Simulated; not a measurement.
# RbAu3: one candidate structure

Where does RbAu3 go from the start given, ReO3 type (Pm-3m, No. 221)?

Method: DFT PBE, scalar-relativistic, plane waves, PAW.

1 further run of the same task is left out (it didn't finish).

### 1 The starting structure

It takes space group Pm-3m (No. 221, cubic). Conventional cell: a = 4.955 Å, b = 4.955 Å, c = 4.955 Å, α = 90.00°, β = 90.00°, γ = 90.00°. Rb (site symmetry m-3m) has 6 Au at 2.48 Å as nearest neighbours. Au (site symmetry 4/mmm) is surrounded by 2 Rb at 2.48 Å.

Coordinates:

```xyz
4
Lattice="4.9547 0.0000 0.0000 0.0000 4.9547 0.0000 0.0000 0.0000 4.9547" Properties=species:S:1:pos:R:3 pbc="T T T"
Rb    0.0000    0.0000    0.0000
Au    2.4773    0.0000    0.0000
Au    0.0000    2.4773    0.0000
Au    0.0000    0.0000    2.4773
```

This is candidate A: ReO3 type (Pm-3m, No. 221).

### 2 Quick check of gap, pressure and forces (candidate A)

File input.yaml:

```yaml
crystal:
  lattice:
    - [4.9546777907, 0.0, 0.0]
    - [0.0, 4.9546777907, 0.0]
    - [0.0, 0.0, 4.9546777907]
  atoms:
    - { symbol: Rb, position: [0.0, 0.0, 0.0] }
    - { symbol: Au, position: [0.5, 0.0, 0.0] }
    - { symbol: Au, position: [0.0, 0.5, 0.0] }
    - { symbol: Au, position: [0.0, 0.0, 0.5] }
basis:
  ecutwfc: 420
kpoints:
  mp_grid: { grid: [4, 4, 4] }
hamiltonian:
  xc: pbe
scf:
  occupations: { method: gaussian, width: 0.1 }
  lower_state_search: "off"
output:
  forces: true
  stress: true
  eigenvalues: true
```

Command:

```console
$ dft run input.yaml --threads 1 --pin off --max-ram 2560MiB --backend cpu --events-out ev --progress --plain --runs-dir out
```

Standard output, shortened:

```text
[...]
SCF converged after 8 iterations
Free energy (F): -42705.586119 eV
[...]
E sigma→0 (E₀):  -42705.572152 eV
Entropy (-TS):   -0.027934 eV (-6.984 meV/atom)
Fermi energy:    8.623076 eV
[...]
--- Forces (eV/Å), atoms counted from 1 ---
  atom   1  Rb     0.00000000    -0.00000000    -0.00000000
  atom   2  Au    -0.00000000    -0.00000000     0.00000000
  atom   3  Au     0.00000000    -0.00000000     0.00000000
  atom   4  Au     0.00000000     0.00000000     0.00000000
[...]
--- Stress (GPa, compression-positive) ---
       19.037956       0.000000       0.000000
       -0.000000      19.037956       0.000000
        0.000000       0.000000      19.037956
  P = ⅓ Tr σ = 19.0380 GPa (190.380 kbar)
--- Band table (eV; the first three rows and the last of 10) ---
[...]
```

Run time: 1.7 s. Hardware: 1 thread of Intel Xeon 6975P-C (Granite Rapids), shared host; peak memory 0.42 GiB.

The probe gives pressure 19.0 GPa, largest force 0.00 eV/Å, gap on this mesh none (metal). Stress or forces are large, so a loose relaxation on a coarse mesh comes first.

### 3 Rough relaxation on the coarse mesh (candidate A)

input.yaml, as its differences from that of step 2:

```diff
@@ -23 +23,6 @@
   eigenvalues: true
+relax:
+  adjacent_minimum: "off"
+  f_tol: 0.04
+  max_steps: 70
+  cell: { stress_tol: 0.4 }
```

Command:

```console
$ dft run input.yaml --threads 1 --pin off --max-ram 2560MiB --backend cpu --events-out ev --progress --plain --runs-dir out
```

Standard output:

```text
Warning: RAYON_NUM_THREADS=1 ignored (pool sized by the plan → 1); use --threads N
Engine: dft, x86_64-unknown-linux-gnu
Pseudopotentials: kind: paw
Pseudopotential: Rb, paw, valence charge 9, recommended cutoff 420 eV (normal), Rb.paw
Pseudopotential: Au, paw, valence charge 19, recommended cutoff 420 eV (normal), Au.paw
Functional definition: PBE
  parameter kappa = 0.804
  parameter beta = 0.06672455060314922
  exchange = pbe_x(kappa = kappa, mu = beta*pi^2/3)
  correlation = pbe_c(beta = beta)
Crystal: 4 atoms, lattice volume = 121.632 Å³
Basis set: ecut = 420 eV, 2373 PW (Γ), exchange–correlation on 72×72×72 points (8 copies of the dense FFT grid, shifted against one another)
Bands: 40, of which v1, the nominal top of the filled ones, is band 33 counted from 1 (32 counted from 0)
Symmetry: 48 space group operations
Space group: Pm-3m (ITA 221), of the structure as read, at distance tolerance 5.0e-5 Å
k-points: 10 of 64
Non-local potential: Rb, projectors of the file, l = 0: 3, l = 1: 2, l = 2: 2
Non-local potential: Au, projectors of the file, l = 0: 3, l = 1: 2, l = 2: 2, l = 3: 1
PAW form: soft (Blöchl's): semilocal exchange-correlation on the pseudo side does not see the compensation charge
PAW one-centre angular grid: Rb, 110 points (default); XC on 64 Gauss nodes
PAW one-centre angular grid: Au, 590 points (default); XC on 64 Gauss nodes
Initial density: superposition of atomic densities (neutral atoms: chi_scale 0, normalization atom), corrected by the library's trained network
Initial wavefunctions: pseudopotential atomic-orbital guess
Functional: x = pbe(κ = 0.804, μ = 0.2195149727645171), c = pbe(β = 0.06672455060314922)
SCF iter   1: F=—  HF=-42705.590742 eV  |F-HF|=—  |Δ(HF+E_count)|=         —  Δρ=1.04e-2  dr2=1.25e-1  ethr=1.77e-3  ⟨swp⟩=6.6  Hψ=1790  notcnv=0  defer=6
preconditioner: auto → LDOS  [metal: Δε(μ)=0.021 eV  Ē_g=8.647 eV  σ=0.100 eV  W_gap=0.12  n_scr=26 (ndim 8)  ℏωp=21.3 eV  f_vac=0.221  D(μ)=4.87/eV (n_scr^D=32)  β→1.0]
SCF iter   2: F=—  HF=-42705.614440 eV  |F-HF|=—  |Δ(HF+E_count)|=   2.37e-2  Δρ=9.32e-3  dr2=9.88e-2  ethr=1.90e-4  ⟨swp⟩=2.0  Hψ=833  notcnv=0  defer=17
SCF iter   3: F=—  HF=-42705.588559 eV  |F-HF|=—  |Δ(HF+E_count)|=   2.59e-2  Δρ=1.84e-3  dr2=8.52e-3  ethr=1.50e-4  ⟨swp⟩=3.0  Hψ=742  notcnv=0  defer=17
SCF iter   4: F=—  HF=-42705.586592 eV  |F-HF|=—  |Δ(HF+E_count)|=   1.97e-3  Δρ=6.57e-4  dr2=1.54e-3  ethr=1.29e-5  ⟨swp⟩=2.1  Hψ=544  notcnv=0  defer=17
SCF iter   5: F=—  HF=-42705.586205 eV  |F-HF|=—  |Δ(HF+E_count)|=   3.87e-4  Δρ=2.74e-4  dr2=1.49e-4  ethr=2.34e-6  ⟨swp⟩=1.9  Hψ=547  notcnv=0  defer=17
SCF iter   6: F=—  HF=-42705.586157 eV  |F-HF|=—  |Δ(HF+E_count)|=   4.82e-5  Δρ=7.33e-5  dr2=1.13e-5  ethr=2.26e-7  ⟨swp⟩=2.1  Hψ=571  notcnv=0  defer=17
SCF iter   7: F=—  HF=-42705.586119 eV  |F-HF|=—  |Δ(HF+E_count)|=   3.79e-5  Δρ=2.00e-5  dr2=6.58e-7  ethr=1.72e-8  ⟨swp⟩=2.0  Hψ=578  notcnv=0  defer=17
SCF iter   8: F=-42705.586119 eV  HF=-42705.586119 eV  |F-HF|=2.58e-9  |Δ(HF+E_count)|=   7.13e-8  Δρ=3.83e-6  dr2=2.58e-8  ethr=1.52e-10  ⟨swp⟩=11.4  Hψ=2002  notcnv=0
SCF 1 converged in 8 iterations: F = -42705.586119 eV  dr2 = 2.58e-8
relax step   1: F+E_penalty+E_count = -42705.58611944 eV  Δ(F+E_penalty+E_count) = +0.000e0 eV  max|allowed force component| = 2.257e-29 eV/Å  Δτ_max = 0.0000 Å  P = +19.038 GPa  Ω = 121.632 Å³  (8 SCF iters, dr2 threshold 1.00e-7 eV, accepted)
Crystal: 4 atoms, lattice volume = 140.301 Å³
Basis set: ecut = 420 eV, 2777 PW (Γ), exchange–correlation on 72×72×72 points (8 copies of the dense FFT grid, shifted against one another)
Initial density: handed on by an earlier stage of this run
Initial wavefunctions: those handed on with the density
iter 1 solved again at ethr=1.50e-4 eV; its pass at ethr=3.10e-3 eV (dr2=9.93e-2 eV) is discarded
SCF iter   1: F=—  HF=-42707.304656 eV  |F-HF|=—  |Δ(HF+E_count)|=         —  Δρ=8.86e-3  dr2=1.01e-1  ethr=1.50e-4  ⟨swp⟩=1.6  Hψ=2139  notcnv=0
preconditioner: auto → LDOS  [metal: Δε(μ)=0.071 eV  Ē_g=8.251 eV  σ=0.100 eV  W_gap=0.37  n_scr=26 (ndim 8)  ℏωp=19.8 eV  f_vac=0.260  D(μ)=9.79/eV (n_scr^D=92)  β→1.0]
SCF iter   2: F=—  HF=-42707.292375 eV  |F-HF|=—  |Δ(HF+E_count)|=   1.23e-2  Δρ=7.03e-3  dr2=6.01e-2  ethr=1.50e-4  ⟨swp⟩=2.2  Hψ=747  notcnv=0
SCF iter   3: F=—  HF=-42707.279612 eV  |F-HF|=—  |Δ(HF+E_count)|=   1.28e-2  Δρ=1.54e-3  dr2=4.05e-3  ethr=9.10e-5  ⟨swp⟩=2.5  Hψ=800  notcnv=0  defer=6
SCF iter   4: F=—  HF=-42707.278967 eV  |F-HF|=—  |Δ(HF+E_count)|=   6.45e-4  Δρ=3.90e-4  dr2=3.03e-4  ethr=6.13e-6  ⟨swp⟩=2.0  Hψ=545  notcnv=0  defer=6
SCF iter   5: F=—  HF=-42707.279014 eV  |F-HF|=—  |Δ(HF+E_count)|=   4.72e-5  Δρ=1.22e-4  dr2=4.85e-5  ethr=4.59e-7  ⟨swp⟩=2.0  Hψ=556  notcnv=0  defer=6
SCF iter   6: F=—  HF=-42707.279006 eV  |F-HF|=—  |Δ(HF+E_count)|=   8.31e-6  Δρ=6.78e-5  dr2=1.45e-5  ethr=7.36e-8  ⟨swp⟩=2.3  Hψ=539  notcnv=0  defer=6
SCF iter   7: F=—  HF=-42707.279001 eV  |F-HF|=—  |Δ(HF+E_count)|=   4.51e-6  Δρ=1.99e-5  dr2=1.15e-6  ethr=2.20e-8  ⟨swp⟩=2.1  Hψ=568  notcnv=0  defer=6
SCF iter   8: F=-42707.279001 eV  HF=-42707.279001 eV  |F-HF|=2.75e-8  |Δ(HF+E_count)|=   3.05e-8  Δρ=5.07e-6  dr2=2.31e-8  ethr=6.06e-10  ⟨swp⟩=9.0  Hψ=1733  notcnv=0
SCF 2 converged in 8 iterations: F = -42707.279001 eV  dr2 = 2.31e-8
relax step   2: F+E_penalty+E_count = -42707.27900137 eV  Δ(F+E_penalty+E_count) = -1.693e0 eV  max|allowed force component| = 1.505e-29 eV/Å  Δτ_max = 0.0000 Å  P = +11.005 GPa  Ω = 140.301 Å³  energy of the carried Pulay correction = -3.620e-3 eV  (8 SCF iters, dr2 threshold 4.00e-7 eV, accepted)
Crystal: 4 atoms, lattice volume = 160.790 Å³
Basis set: ecut = 420 eV, 3119 PW (Γ), exchange–correlation on 72×72×72 points (8 copies of the dense FFT grid, shifted against one another)
iter 1 solved again at ethr=1.05e-4 eV; its pass at ethr=3.10e-3 eV (dr2=6.93e-2 eV) is discarded
SCF iter   1: F=—  HF=-42708.369017 eV  |F-HF|=—  |Δ(HF+E_count)|=         —  Δρ=6.19e-3  dr2=7.04e-2  ethr=1.05e-4  ⟨swp⟩=1.2  Hψ=2111  notcnv=0
preconditioner: auto → LDOS  [metal: Δε(μ)=0.019 eV  Ē_g=7.764 eV  σ=0.100 eV  W_gap=0.11  n_scr=32 (ndim 8)  ℏωp=18.5 eV  f_vac=0.287  D(μ)=11.52/eV (n_scr^D=122)  β→1.0]
SCF iter   2: F=—  HF=-42708.357058 eV  |F-HF|=—  |Δ(HF+E_count)|=   1.20e-2  Δρ=5.23e-3  dr2=3.80e-2  ethr=1.05e-4  ⟨swp⟩=2.4  Hψ=690  notcnv=0
SCF iter   3: F=—  HF=-42708.350889 eV  |F-HF|=—  |Δ(HF+E_count)|=   6.17e-3  Δρ=1.52e-3  dr2=6.39e-3  ethr=5.76e-5  ⟨swp⟩=2.1  Hψ=751  notcnv=0  defer=4
SCF iter   4: F=—  HF=-42708.349908 eV  |F-HF|=—  |Δ(HF+E_count)|=   9.81e-4  Δρ=7.09e-4  dr2=1.93e-3  ethr=9.68e-6  ⟨swp⟩=2.2  Hψ=543  notcnv=0  defer=4
SCF iter   5: F=—  HF=-42708.349519 eV  |F-HF|=—  |Δ(HF+E_count)|=   3.90e-4  Δρ=2.65e-4  dr2=2.92e-4  ethr=2.92e-6  ⟨swp⟩=2.0  Hψ=566  notcnv=0  defer=4
SCF iter   6: F=—  HF=-42708.349311 eV  |F-HF|=—  |Δ(HF+E_count)|=   2.08e-4  Δρ=6.50e-5  dr2=1.23e-5  ethr=4.42e-7  ⟨swp⟩=2.0  Hψ=584  notcnv=0  defer=4
SCF iter   7: F=—  HF=-42708.349316 eV  |F-HF|=—  |Δ(HF+E_count)|=   5.94e-6  Δρ=1.45e-5  dr2=6.38e-7  ethr=1.87e-8  ⟨swp⟩=2.0  Hψ=572  notcnv=0  defer=4
SCF iter   8: F=-42708.349317 eV  HF=-42708.349317 eV  |F-HF|=1.47e-8  |Δ(HF+E_count)|=   5.05e-7  Δρ=4.20e-6  dr2=7.84e-8  ethr=6.06e-10  ⟨swp⟩=8.1  Hψ=1625  notcnv=0
SCF 3 converged in 8 iterations: F = -42708.349317 eV  dr2 = 7.84e-8
relax step   3: F+E_penalty+E_count = -42708.34931698 eV  Δ(F+E_penalty+E_count) = -1.070e0 eV  max|allowed force component| = 1.479e-28 eV/Å  Δτ_max = 0.0000 Å  P = +6.192 GPa  Ω = 160.790 Å³  energy of the carried Pulay correction = -7.047e-3 eV  (8 SCF iters, dr2 threshold 4.00e-7 eV, accepted)
[... from here on, the SCF cycles and remarks between the steps are left out ...]
relax step   4: F+E_penalty+E_count = -42708.95626216 eV  Δ(F+E_penalty+E_count) = -6.069e-1 eV  max|allowed force component| = 7.691e-30 eV/Å  Δτ_max = 0.0000 Å  P = +2.413 GPa  Ω = 183.783 Å³  energy of the carried Pulay correction = -1.036e-2 eV  (8 SCF iters, dr2 threshold 4.00e-7 eV, accepted)
relax step   5: F+E_penalty+E_count = -42709.05978364 eV  Δ(F+E_penalty+E_count) = -1.035e-1 eV  max|allowed force component| = 1.525e-29 eV/Å  Δτ_max = 0.0000 Å  P = -0.636 GPa  Ω = 202.199 Å³  energy of the carried Pulay correction = -1.268e-2 eV  (8 SCF iters, dr2 threshold 4.00e-7 eV, accepted)
relax step   6: F+E_penalty+E_count = -42709.06731650 eV  Δ(F+E_penalty+E_count) = -7.533e-3 eV  max|allowed force component| = 9.146e-30 eV/Å  Δτ_max = 0.0000 Å  P = +0.087 GPa  Ω = 198.060 Å³  energy of the carried Pulay correction = -1.218e-2 eV  (7 SCF iters, dr2 threshold 4.00e-7 eV, accepted)
relax step   7: F+E_penalty+E_count = -42709.32751422 eV  Δ(F+E_penalty+E_count) = -2.602e-1 eV  max|allowed force component| = 2.787e-29 eV/Å  Δτ_max = 0.0000 Å  P = +2.527 GPa  Ω = 198.060 Å³  stress off target by 2.53e0 GPa  SCF on the basis re-selected at this cell (its energy is not comparable with the rows above)  (9 SCF iters)
relax step   8: F+E_penalty+E_count = -42709.50636766 eV  Δ(F+E_penalty+E_count) = -1.789e-1 eV  max|allowed force component| = 1.308e-29 eV/Å  Δτ_max = 0.0000 Å  P = +1.804 GPa  Ω = 211.500 Å³  energy of the carried Pulay correction = -1.237e-3 eV  (7 SCF iters, dr2 threshold 4.00e-7 eV, accepted)
relax step   9: F+E_penalty+E_count = -42709.71849431 eV  Δ(F+E_penalty+E_count) = -2.121e-1 eV  max|allowed force component| = 8.973e-30 eV/Å  Δτ_max = 0.0000 Å  P = +0.844 GPa  Ω = 238.279 Å³  energy of the carried Pulay correction = -3.809e-3 eV  (8 SCF iters, dr2 threshold 4.00e-7 eV, accepted)
relax step  10: F+E_penalty+E_count = -42709.80004532 eV  Δ(F+E_penalty+E_count) = -8.155e-2 eV  max|allowed force component| = 1.979e-29 eV/Å  Δτ_max = 0.0000 Å  P = +0.113 GPa  Ω = 267.099 Å³  energy of the carried Pulay correction = -6.682e-3 eV  (7 SCF iters, dr2 threshold 4.00e-7 eV, accepted)
Basis set: ecut = 420 eV, 5185 PW (Γ), exchange–correlation on 90×90×90 points (8 copies of the dense FFT grid, shifted against one another)
iter 1 solved again at ethr=4.11e-6 eV; its pass at ethr=3.10e-3 eV (dr2=2.71e-3 eV) is discarded
SCF iter   1: F=—  HF=-42709.664025 eV  |F-HF|=—  |Δ(HF+E_count)|=         —  Δρ=2.34e-3  dr2=2.75e-3  ethr=4.11e-6  ⟨swp⟩=3.2  Hψ=2505  notcnv=0
preconditioner: auto → LDOS  [metal: Δε(μ)=0.041 eV  Ē_g=6.511 eV  σ=0.100 eV  W_gap=0.23  n_scr=32 (ndim 8)  ℏωp=14.4 eV  f_vac=0.414  D(μ)=12.74/eV (n_scr^D=122)  β→1.0]
SCF iter   2: F=—  HF=-42709.815801 eV  |F-HF|=—  |Δ(HF+E_count)|=   1.52e-1  Δρ=4.13e-4  dr2=1.12e-3  ethr=4.11e-6  ⟨swp⟩=3.0  Hψ=729  notcnv=0
SCF iter   3: F=—  HF=-42709.814004 eV  |F-HF|=—  |Δ(HF+E_count)|=   1.80e-3  Δρ=2.35e-4  dr2=2.10e-4  ethr=1.70e-6  ⟨swp⟩=2.0  Hψ=578  notcnv=0
SCF iter   4: F=—  HF=-42709.813509 eV  |F-HF|=—  |Δ(HF+E_count)|=   4.95e-4  Δρ=1.89e-4  dr2=1.63e-4  ethr=3.18e-7  ⟨swp⟩=2.4  Hψ=634  notcnv=0
SCF iter   5: F=—  HF=-42709.815693 eV  |F-HF|=—  |Δ(HF+E_count)|=   2.18e-3  Δρ=3.05e-5  dr2=1.88e-6  ethr=2.47e-7  ⟨swp⟩=2.0  Hψ=584  notcnv=0
SCF iter   6: F=—  HF=-42709.815694 eV  |F-HF|=—  |Δ(HF+E_count)|=   3.63e-7  Δρ=5.82e-6  dr2=1.55e-7  ethr=2.85e-9  ⟨swp⟩=2.0  Hψ=617  notcnv=0
SCF iter   7: F=—  HF=-42709.815694 eV  |F-HF|=—  |Δ(HF+E_count)|=   1.24e-7  Δρ=1.21e-6  dr2=1.61e-8  ethr=2.35e-10  ⟨swp⟩=2.0  Hψ=576  notcnv=0
SCF iter   8: F=—  HF=-42709.815694 eV  |F-HF|=—  |Δ(HF+E_count)|=   1.59e-9  Δρ=5.79e-7  dr2=3.15e-9  ethr=3.88e-12  ⟨swp⟩=7.1  Hψ=1693  notcnv=0
SCF iter   9: F=-42709.815694 eV  HF=-42709.815694 eV  |F-HF|=1.75e-10  |Δ(HF+E_count)|=  2.91e-10  Δρ=2.23e-7  dr2=2.94e-10  ethr=3.88e-12  ⟨swp⟩=4.1  Hψ=1316  notcnv=0
SCF 11 converged in 9 iterations: F = -42709.815694 eV  dr2 = 2.94e-10
relax step  11: F+E_penalty+E_count = -42709.81569380 eV  Δ(F+E_penalty+E_count) = -1.565e-2 eV  max|allowed force component| = 2.656e-29 eV/Å  Δτ_max = 0.0000 Å  P = +0.265 GPa  Ω = 267.099 Å³  stress off target by 2.65e-1 GPa  SCF on the basis re-selected at this cell (its energy is not comparable with the rows above)  (9 SCF iters)
basis re-selected at this cell: Δ(F+E_penalty+E_count) = -1.565e-2 eV, ΔP = +0.152 GPa vs the last step (what re-selecting the basis moved, of the pressure what is left beyond the Pulay correction that the steps carried, after the strain that the cell walked since its last selection, with what the two solves' SCF thresholds leave and, on support functions, any second-order correction that the steps lacked; it is no measure of the basis error at this ecutwfc). The dense FFT grid was sized anew with the basis: this SCF ran on 45×45×45 points, the steps before it on 40×40×40, so part of this shift can come from that change (see relax.cell in the input reference). This SCF's stress stands 2.65e-1 GPa from its target on what of the cell is left free (relax.cell.stress_tol is 4.00e-1 GPa) and its largest allowed force component is 2.66e-29 eV/Å (relax.f_tol is 4.00e-2 eV/Å): within both
SCF converged after 9 iterations
Free energy (F): -42709.815694 eV
Harris-Foulkes:  -42709.815694 eV  (|F-HF|=1.75e-10)
Internal energy: -42709.747857 eV  (E = F + TS)
E sigma→0 (E₀):  -42709.781776 eV
Entropy (-TS):   -0.067836 eV (-16.959 meV/atom)
Fermi energy:    0.445008 eV
--- Per-component energies (eV) ---
  E_band       = -1720.749927
  E_kinetic    = 2016.118971
  E_local      = -12670.851031  (includes V_loc(G=0)·N_el)
  E_nonlocal   = 400.704398
  E_hartree    = 5309.524849
  E_xc         = -808.040372
  E_vxc        = -952.423045  (∫ρ·V_xc dr)
  E_paw        = -31744.346898  (= ΣΔE_a)
  E_vpaw       = -1133.354794  (= ΣTr[D̂ρ^β])
  E_aug_tail   = 0.004288  (compensation charges beyond the density's cutoff)
  E_ewald      = -5212.862062
  E_smearing   = -0.067836  (= −TS)
  E_closure    = -0.000000  (closes the sum)
  Σ components = -42709.815694   (vs F -42709.815694, Δ=0.00e0)
--- Forces (eV/Å), atoms counted from 1 ---
  atom   1  Rb    -0.00000000    -0.00000000     0.00000000
  atom   2  Au    -0.00000000     0.00000000    -0.00000000
  atom   3  Au    -0.00000000     0.00000000     0.00000000
  atom   4  Au    -0.00000000     0.00000000     0.00000000
  max |Σ_I F_I| component: 6.63e-29 eV/Å
--- Stress (GPa, compression-positive) ---
        0.265251      -0.000000      -0.000000
       -0.000000       0.265251       0.000000
       -0.000000       0.000000       0.265251
  P = ⅓ Tr σ = 0.2653 GPa (2.653 kbar)
--- Band table (eV; the first three rows and the last of 10) ---
  k-point 0: bands = ["-102.3454", "-102.3454", "-102.3454", "-53.8946", "-53.8946", "-53.8946", "-53.8133", "-53.8133", "-53.8133", "-53.8133", "-53.8133", "-53.8133", "-25.2351", "-9.4216", "-9.4216", "-9.4216", "-1.4747", "-1.2547", "-1.2547", "-1.2547", "-1.2332", "-1.2332", "-0.9960", "-0.9960", "-0.8960", "-0.8878", "-0.8878", "-0.8878", "-0.8864", "-0.8864", "-0.8864", "-0.7900", "0.5903", "0.5903", "4.5556", "4.5556", "4.5556", "6.8248", "6.8248", "6.8248"]
  k-point 1: bands = ["-102.3454", "-102.3454", "-102.3454", "-53.8946", "-53.8946", "-53.8946", "-53.8133", "-53.8133", "-53.8133", "-53.8133", "-53.8133", "-53.8133", "-25.2346", "-9.4547", "-9.4225", "-9.4225", "-1.3881", "-1.2504", "-1.2307", "-1.1991", "-1.1991", "-1.1076", "-0.9911", "-0.9642", "-0.9365", "-0.9365", "-0.8906", "-0.8878", "-0.8877", "-0.8877", "-0.8117", "-0.7804", "0.4272", "0.5936", "4.5517", "4.7408", "4.7408", "6.1543", "6.1543", "6.3556"]
  k-point 2: bands = ["-102.3454", "-102.3454", "-102.3454", "-53.8946", "-53.8946", "-53.8946", "-53.8133", "-53.8133", "-53.8133", "-53.8133", "-53.8133", "-53.8133", "-25.2341", "-9.4872", "-9.4234", "-9.4234", "-1.3526", "-1.2461", "-1.2284", "-1.0934", "-1.0934", "-1.0353", "-1.0353", "-0.9887", "-0.9747", "-0.9140", "-0.8949", "-0.8889", "-0.8889", "-0.8878", "-0.8517", "-0.5227", "0.1811", "0.5970", "5.0651", "5.1753", "5.2107", "5.2107", "5.3789", "5.3789"]
  k-point 9: bands = ["-102.3454", "-102.3454", "-102.3454", "-53.8947", "-53.8945", "-53.8945", "-53.8134", "-53.8134", "-53.8134", "-53.8133", "-53.8133", "-53.8133", "-25.2322", "-9.4906", "-9.4906", "-9.4906", "-1.1114", "-1.1114", "-1.1114", "-1.0606", "-1.0606", "-1.0606", "-0.9908", "-0.9656", "-0.9656", "-0.9656", "-0.8555", "-0.8555", "-0.8355", "-0.8355", "-0.8355", "0.4878", "0.4878", "0.4878", "3.2347", "3.7294", "3.7294", "3.7294", "5.8710", "5.8710"]
--- Relaxed structure (9 steps of the walk, 9 accepted, 2 SCFs on fresh bases) ---
  F+E_penalty+E_count = -42709.81569380 eV   max|allowed force component| = 2.656e-29 eV/Å   (the final SCF, on the basis selected at the relaxed cell)
  cell:  # Å, volume = 267.0989 Å³
    - [6.440072017924567, 3.418525651287344e-33, -4.1728482128390106e-33]
    - [8.169152847442526e-33, 6.440072017924567, 3.209883240645393e-35]
    - [-4.1728482128390106e-33, 3.209883240645393e-35, 6.440072017924567]
  atoms:
    - { symbol: Rb, position: [-4.3527357245913484e-36, -6.579716794457801e-37, -7.3389148846446074e-37] }
    - { symbol: Au, position: [0.5, -2.4800470990759025e-36, 9.86957518955665e-37] }
    - { symbol: Au, position: [4.757641373514286e-36, 0.5, 1.2906367554737408e-36] }
    - { symbol: Au, position: [3.9478300761876954e-36, 2.9861791599971025e-36, 0.5] }
```

It took 34 s on 1 thread of Intel Xeon 6975P-C (Granite Rapids), shared host; peak memory 0.54 GiB.

Step by step:

| step | E - E(step 1) (eV/cell) | largest force component (eV/Å) | pressure (GPa) | volume (Å³) |
| --- | --- | --- | --- | --- |
| 1 | 0.0000 | 0.0000 | 19.04 | 121.63 |
| 2 | -1.6929 | 0.0000 | 11.01 | 140.30 |
| 3 | -2.7632 | 0.0000 | 6.19 | 160.79 |
| 4 | -3.3701 | 0.0000 | 2.41 | 183.78 |
| 5 | -3.4737 | 0.0000 | -0.64 | 202.20 |
| 6 | -3.4812 | 0.0000 | 0.09 | 198.06 |
| 7 | -3.7414 | 0.0000 | 2.53 | 198.06 |
| 8 | -3.9202 | 0.0000 | 1.80 | 211.50 |
| 9 | -4.1324 | 0.0000 | 0.84 | 238.28 |
| 10 | -4.2139 | 0.0000 | 0.11 | 267.10 |
| 11 | -4.2296 | 0.0000 | 0.27 | 267.10 |

Step 1 is the start. Steps 7, 11 each repeat the geometry before them on a plane-wave basis chosen anew, so the energy can jump there without any move.

|  | before | after | change |
| --- | --- | --- | --- |
| a (Å) | 4.955 | 6.440 | +30.0 % |
| b (Å) | 4.955 | 6.440 | +30.0 % |
| c (Å) | 4.955 | 6.440 | +30.0 % |
| volume (Å³/atom) | 30.41 | 66.77 | +119.6 % |
| shortest distance (Å) | 2.477 | 3.220 | +30.0 % |
| space group (0.01 Å) | Pm-3m | Pm-3m | same |

Forces and stress were held to the start's 48 operations: a distortion of lower symmetry was not tested.

(Part 1 of 3 ends here.)
